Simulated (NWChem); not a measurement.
Molecule: C5H8; SMILES C#CCCC

```xyz
13

C      0.2533     2.6434     0.0000
C     -0.1510     1.5015     0.0000
C     -0.6157     0.1199     0.0000
C      0.5158    -0.9127     0.0000
C      0.0004    -2.3422     0.0000
H      0.6065     3.6577     0.0000
H     -1.2632    -0.0399     0.8806
H     -1.2632    -0.0399    -0.8806
H      1.1564    -0.7386    -0.8802
H      1.1564    -0.7386     0.8802
H     -0.6191    -2.5471    -0.8881
H      0.8289    -3.0661     0.0000
H     -0.6191    -2.5471     0.8881
```
Atoms are numbered in this order, from 1.

Program: NWChem. Pople sets run with spherical d functions. Coordinates come from a PBE0/def2-SVP optimisation. Total energies compare along this basis series because the functional is fixed.

```tsv
level	basis functions	energy (Ha)	highest occupied level (eV)	orbital gap (eV)	dipole (D)	relative time
B3LYP/STO-3G	33	-192.9104	-5.48	10.37	0.66	1
B3LYP/3-21G	61	-194.2215	-7.14	8.84	0.77	1
B3LYP/6-31G*	86	-195.2767	-6.97	8.56	0.73	3
B3LYP/def2-SVP	110	-195.1416	-7.25	8.36	0.81	4
B3LYP/def2-SVPD	164	-195.1526	-7.41	7.78	0.86	10
B3LYP/def2-TZVP	203	-195.3608	-7.37	8.00	0.88	10
```

Times are rough ratios from one shared machine.
